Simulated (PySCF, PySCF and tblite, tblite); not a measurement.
# C7H6FNS: a path driven as rotation about a bond, and NMR exchange, part 2 of 2

PySCF and tblite. Atoms count from 0. The steps go on from the part before.

## (11) Shieldings, start: BHandHLYP/pcSseg-1

What the job is given:

```
{"job": {"kind": "nmr", "xc": "BHandHLYP", "basis": "pcSseg-1", "pop": false}, "charge": 0, "multiplicity": 1}
N      2.548465     0.000816    -0.099430
C      1.188062     0.015449    -0.034838
C      0.575614    -1.271198     0.122193
C     -0.741816    -1.560367     0.178917
F     -1.046018    -2.869208     0.333275
C     -1.889409    -0.721454     0.104034
C     -1.917564     0.619923    -0.042811
C     -0.836102     1.556569    -0.158947
S     -1.256245     3.166127    -0.306767
C      0.541819     1.223204    -0.154191
H      3.058896    -0.835217     0.119665
H      3.050683     0.870344    -0.109186
H      1.251463    -2.113590     0.202034
H     -2.828754    -1.253953     0.176353
H     -2.891622     1.092232    -0.078532
H      1.184930     2.089267    -0.263180
```

Log:

```text
coarse grid: 15096 points
cycle   1  E = -822.5948470944  dE =  2.273e+00  |g| = 6.704e-01  |ddm| = 4.212e+00
cycle   2  E = -822.4912525667  dE =  1.036e-01  |g| = 9.350e-01  |ddm| = 2.310e+00
cycle   3  E = -822.7271773458  dE = -2.359e-01  |g| = 1.297e-01  |ddm| = 1.566e+00
cycle   4  E = -822.7311469339  dE = -3.970e-03  |g| = 6.655e-02  |ddm| = 1.992e-01
cycle   5  E = -822.7322358212  dE = -1.089e-03  |g| = 1.547e-02  |ddm| = 1.115e-01
cycle   6  E = -822.7323156246  dE = -7.980e-05  |g| = 5.681e-03  |ddm| = 2.592e-02
cycle   7  E = -822.7323275485  dE = -1.192e-05  |g| = 1.990e-03  |ddm| = 1.023e-02
cycle   8  E = -822.7323295513  dE = -2.003e-06  |g| = 8.583e-04  |ddm| = 6.498e-03
final grid: 145032 points
cycle   9  E = -822.7853305647  dE = -2.003e-05  |g| = 4.206e-03  |ddm| = 2.619e-02
cycle  10  E = -822.7853295334  dE =  1.031e-06  |g| = 4.891e-03  |ddm| = 8.821e-03
cycle  11  E = -822.7853342589  dE = -4.726e-06  |g| = 5.206e-04  |ddm| = 5.241e-03
cycle  12  E = -822.7853343291  dE = -7.023e-08  |g| = 2.202e-04  |ddm| = 9.908e-04
cycle  13  E = -822.7853343435  dE = -1.434e-08  |g| = 7.391e-05  |ddm| = 4.557e-04
cycle  14  E = -822.7853343452  dE = -1.743e-09  |g| = 2.048e-05  |ddm| = 1.301e-04
cycle  15  E = -822.7853343455  dE = -2.674e-10  |g| = 7.627e-06  |ddm| = 8.162e-05
converged SCF energy = -822.7853343455

GIAO shielding tensors (ppm)
atom      isotropic    diamagn.    paramagn.     s11        s22        s33       span
  0 N      182.065     316.876    -134.811    144.036    157.345    244.813    100.777
  1 C       33.442     253.680    -220.238    -62.280     14.877    147.729    210.009
  2 C       67.645     257.183    -189.538    -15.237     81.814    136.358    151.594
  3 C        6.286     252.093    -245.807   -103.099     41.543     80.413    183.512
  4 F      278.697     483.114    -204.417    211.453    309.140    315.497    104.043
  5 C       62.524     256.739    -194.215    -31.558     72.077    147.052    178.610
  6 C       22.794     252.504    -229.710    -79.615     20.879    127.118    206.733
  7 C      -37.344     252.856    -290.199   -185.396    -74.712    148.077    333.473
  8 S     -194.615    1055.518   -1250.132   -864.755   -111.685    392.596   1257.351
  9 C       52.541     251.731    -199.190    -33.317     76.708    114.233    147.551
 10 H       28.466      31.505      -3.039     22.194     27.299     35.905     13.711
 11 H       28.122      31.495      -3.373     21.839     26.368     36.159     14.319
 12 H       25.942      31.267      -5.325     22.636     24.301     30.889      8.254
 13 H       25.690      28.508      -2.818     22.593     25.176     29.301      6.708
 14 H       23.943      30.088      -6.145     20.403     20.842     30.584     10.182
 15 H       24.223      32.667      -8.444     20.074     21.926     30.668     10.594
```

Run time: 46 s. Hardware: 1 thread of Arm Neoverse V1, shared host; peak memory 0.88 GiB.

In short: HOMO -6.59 eV, LUMO -1.60 eV; dipole 5.84 D.

## (12) Single-point energy: BHandHLYP/pcSseg-1

What the job is given:

```
{"job": {"kind": "sp", "xc": "BHandHLYP", "basis": "pcSseg-1", "pop": false}, "charge": 0, "multiplicity": 1}
N      2.602571     0.116858    -0.061436
C      1.172909     0.131398    -0.040650
C      0.622805    -1.165446     0.181786
C     -0.684325    -1.509454     0.259615
F     -0.942180    -2.816393     0.478975
C     -1.859785    -0.715616     0.147967
C     -1.943058     0.615834    -0.069895
C     -0.903685     1.587290    -0.246677
S     -1.366832     3.166247    -0.499108
C      0.495889     1.300124    -0.222093
H      2.978806     0.726020     0.658686
H      2.952718     0.461112    -0.950308
H      1.354302    -1.953093     0.299608
H     -2.780308    -1.275304     0.255034
H     -2.936347     1.044773    -0.124417
H      1.104350     2.186131    -0.377832
```

Log:

```text
coarse grid: 15096 points
cycle   1  E = -822.5774972592  dE =  2.192e+00  |g| = 6.955e-01  |ddm| = 4.193e+00
cycle   2  E = -822.4586033767  dE =  1.189e-01  |g| = 9.836e-01  |ddm| = 2.276e+00
cycle   3  E = -822.7126262767  dE = -2.540e-01  |g| = 1.288e-01  |ddm| = 1.562e+00
cycle   4  E = -822.7165312108  dE = -3.905e-03  |g| = 6.833e-02  |ddm| = 2.364e-01
cycle   5  E = -822.7177544623  dE = -1.223e-03  |g| = 1.483e-02  |ddm| = 1.199e-01
cycle   6  E = -822.7178216971  dE = -6.723e-05  |g| = 6.515e-03  |ddm| = 2.664e-02
cycle   7  E = -822.7178366708  dE = -1.497e-05  |g| = 2.220e-03  |ddm| = 1.097e-02
cycle   8  E = -822.7178393852  dE = -2.714e-06  |g| = 9.895e-04  |ddm| = 7.608e-03
final grid: 145032 points
cycle   9  E = -822.7713186503  dE = -2.080e-05  |g| = 4.185e-03  |ddm| = 3.243e-02
cycle  10  E = -822.7713177468  dE =  9.035e-07  |g| = 4.823e-03  |ddm| = 9.437e-03
cycle  11  E = -822.7713221939  dE = -4.447e-06  |g| = 5.510e-04  |ddm| = 5.209e-03
cycle  12  E = -822.7713222690  dE = -7.509e-08  |g| = 2.364e-04  |ddm| = 1.037e-03
cycle  13  E = -822.7713222853  dE = -1.630e-08  |g| = 7.192e-05  |ddm| = 4.315e-04
cycle  14  E = -822.7713222870  dE = -1.663e-09  |g| = 2.033e-05  |ddm| = 1.362e-04
cycle  15  E = -822.7713222872  dE = -2.433e-10  |g| = 1.181e-05  |ddm| = 6.386e-05
converged SCF energy = -822.7713222872
```

Wall time 18 s (1 thread of Arm Neoverse V1, shared host); peak memory 0.73 GiB.

In short: HOMO -7.05 eV, LUMO -1.77 eV; dipole 2.78 D.

Single-point energy, saddle of leg 1: BHandHLYP/pcSseg-1:

What the job is given:

```
{"job": {"kind": "sp", "xc": "BHandHLYP", "basis": "pcSseg-1", "pop": false}, "charge": 0, "multiplicity": 1}
N      2.603830     0.188261    -0.073234
C      1.181081     0.095585    -0.034891
C      0.611181    -1.198921     0.187512
C     -0.699817    -1.525763     0.262568
F     -0.972269    -2.831448     0.481982
C     -1.864703    -0.717508     0.148334
C     -1.929840     0.614581    -0.069932
C     -0.877463     1.573485    -0.244814
S     -1.326968     3.154973    -0.497787
C      0.518824     1.270082    -0.217533
H      2.984282    -0.396145    -0.811686
H      3.010452    -0.130609     0.801160
H      1.313258    -2.016023     0.310688
H     -2.791411    -1.267031     0.253806
H     -2.917971     1.055038    -0.126458
H      1.157535     2.131443    -0.369715
```

Log:

```text
coarse grid: 15096 points
cycle   1  E = -822.5715433333  dE =  2.198e+00  |g| = 7.048e-01  |ddm| = 4.206e+00
cycle   2  E = -822.4395398579  dE =  1.320e-01  |g| = 1.010e+00  |ddm| = 2.362e+00
cycle   3  E = -822.7118152898  dE = -2.723e-01  |g| = 1.300e-01  |ddm| = 1.634e+00
cycle   4  E = -822.7158198053  dE = -4.005e-03  |g| = 6.949e-02  |ddm| = 2.393e-01
cycle   5  E = -822.7170815553  dE = -1.262e-03  |g| = 1.461e-02  |ddm| = 1.266e-01
cycle   6  E = -822.7171500203  dE = -6.847e-05  |g| = 6.207e-03  |ddm| = 2.748e-02
cycle   7  E = -822.7171639768  dE = -1.396e-05  |g| = 2.325e-03  |ddm| = 1.113e-02
cycle   8  E = -822.7171668980  dE = -2.921e-06  |g| = 9.672e-04  |ddm| = 7.796e-03
final grid: 145032 points
cycle   9  E = -822.7706735601  dE = -2.070e-05  |g| = 4.157e-03  |ddm| = 3.205e-02
cycle  10  E = -822.7706726771  dE =  8.830e-07  |g| = 4.794e-03  |ddm| = 9.810e-03
cycle  11  E = -822.7706770886  dE = -4.412e-06  |g| = 5.527e-04  |ddm| = 5.345e-03
cycle  12  E = -822.7706771643  dE = -7.567e-08  |g| = 2.408e-04  |ddm| = 1.089e-03
cycle  13  E = -822.7706771813  dE = -1.697e-08  |g| = 7.088e-05  |ddm| = 4.332e-04
cycle  14  E = -822.7706771830  dE = -1.744e-09  |g| = 2.082e-05  |ddm| = 1.418e-04
cycle  15  E = -822.7706771833  dE = -2.835e-10  |g| = 1.049e-05  |ddm| = 7.303e-05
converged SCF energy = -822.7706771833
```

Wall time 19 s (1 thread of Arm Neoverse V1, shared host); peak memory 0.73 GiB.

In short: HOMO -7.05 eV, LUMO -1.79 eV; dipole 4.82 D.

## (13) Second level: BHandHLYP/pcSseg-1 + D3(BJ)

What the job is given:

```
{"job": {"smiles": "Nc1cc(F)ccc(=S)c1", "charge": 0, "mult": 1, "motion": "rotation", "what": "aryl amine", "atoms": [1, 0], "drives": [{"terms": [["t", [2, 1, 0, 10], 0.25], ["t", [2, 1, 0, 11], 0.25], ["t", [9, 1, 0, 10], 0.25], ["t", [9, 1, 0, 11], 0.25]], "by": 180, "n": 12}], "flip": [1, 0], "study": "path", "level": {"kind": "nmr", "xc": "BHandHLYP", "basis": "pcSseg-1", "wide": true}, "fields": [300, 500, 700], "first": 5, "seed": 364, "kind": "pathvar"}, "charge": 0, "multiplicity": 1}
N      2.548465     0.000816    -0.099430
C      1.188062     0.015449    -0.034838
C      0.575614    -1.271198     0.122193
C     -0.741816    -1.560367     0.178917
F     -1.046018    -2.869208     0.333275
C     -1.889409    -0.721454     0.104034
C     -1.917564     0.619923    -0.042811
C     -0.836102     1.556569    -0.158947
S     -1.256245     3.166127    -0.306767
C      0.541819     1.223204    -0.154191
H      3.058896    -0.835217     0.119665
H      3.050683     0.870344    -0.109186
H      1.251463    -2.113590     0.202034
H     -2.828754    -1.253953     0.176353
H     -2.891622     1.092232    -0.078532
H      1.184930     2.089267    -0.263180
```

Log:

```text
stationary points (kcal/mol above the start)
  n  kind          group   xTB      DFT    lowest mode
  0  minimum      C1       0.00     0.00      41.5
  1  saddle       Cs      11.80     9.20    -380.9
  2  saddle       Cs      11.24     8.79    -424.3
  3  minimum      C1      -0.00     0.00      41.5

GFN2-xTB energies: T/K, barrier G, reaction G (kcal/mol), k forward, k back (1/s)
 150.00    11.09     0.00   0.000263   0.000265
 200.00    11.15     0.00       3.61       3.63
 250.00    11.23     0.00   1.11e+03   1.11e+03
 298.15    11.34     0.00   4.47e+04   4.49e+04
 350.00    11.47     0.00   7.65e+05    7.7e+05
 400.00    11.62     0.00   5.88e+06   5.92e+06
 500.00    11.97     0.01   1.01e+08   1.02e+08

CAM-B3LYP/pcSseg-1 + D3(BJ) energies: T/K, barrier G, reaction G (kcal/mol), k forward, k back (1/s)
 150.00     9.20     0.00      0.165      0.166
 200.00     9.26     0.00        463        466
 250.00     9.34     0.00   5.45e+04   5.48e+04
 298.15     9.45     0.00   1.18e+06   1.19e+06
 350.00     9.58     0.00   1.25e+07   1.26e+07
 400.00     9.73     0.00    6.8e+07   6.84e+07
 500.00    10.08     0.01   7.22e+08   7.27e+08

BHandHLYP/pcSseg-1 + D3(BJ) energies: T/K, barrier G, reaction G (kcal/mol), k forward, k back (1/s)
 150.00     8.63     0.00        1.1       1.11
 200.00     8.69     0.00   1.92e+03   1.93e+03
 250.00     8.78     0.00    1.7e+05   1.71e+05
 298.15     8.88     0.00   3.07e+06   3.08e+06
 350.00     9.02     0.00   2.82e+07   2.84e+07
 400.00     9.17     0.00   1.39e+08   1.39e+08
 500.00     9.51     0.01   1.28e+09   1.28e+09
```

It took 4 min on 1 thread of Arm Neoverse V1, shared host; peak memory 1.1 GiB. This counts the runs that the step sums up.

Barriers by level (kcal/mol; entropies in cal/(mol K)). Zero-point and thermal terms come from xTB in every row. ΔG‡ leaves symmetry out; the rate counts one path and all 2 saddles; effective ΔG‡, where given, is the barrier that would give that rate by Eyring's equation alone:

```
                      level    ΔE‡  with zero-point    ΔH‡   ΔS‡  ΔG‡ (298 K)  ΔE of reaction  k at 298 K (1/s)  effective ΔG‡
                   GFN2-xTB  11.24            11.05  10.61  -2.5        11.34            0.00           4.5e+04          11.11
CAM-B3LYP/pcSseg-1 + D3(BJ)   9.35             9.16   8.72  -2.5         9.45            0.00           1.2e+06           9.17
BHandHLYP/pcSseg-1 + D3(BJ)   8.79             8.59   8.15  -2.5         8.88            0.00           3.1e+06           8.60
```

## (14) Summary of results

This closing draws on all 2 parts.

| quantity | value |
| --- | --- |
| barrier (CAM-B3LYP/pcSseg-1 + D3(BJ)) | ΔE‡ 9.3, ΔG‡(298 K) 9.4 kcal/mol |
| barrier (GFN2-xTB) | ΔE‡ 11.2 kcal/mol |
| rate at 298 K | 1.2e+06 s⁻¹ |
| end of the path | the start, renumbered or mirrored |
| coalescence of $^{1}$H H10 | 201 K at 700 MHz |

In words: The barrier is 9.3 kcal/mol at the DFT level (xTB: 11.2); with thermal terms and the count of paths the DFT value gives a rate of 1.2e+06 s⁻¹ at 298 K. An error of 1.4 kcal/mol changes that rate tenfold. The $^{1}$H lines of H10 and its partners, 238 Hz apart at 700 MHz, merge at 201 K, so by this path alone the exchange at 298 K is fast for them; other paths were not followed. BHandHLYP/pcSseg-1 + D3(BJ) moves the barrier from 9.3 to 8.8 kcal/mol.
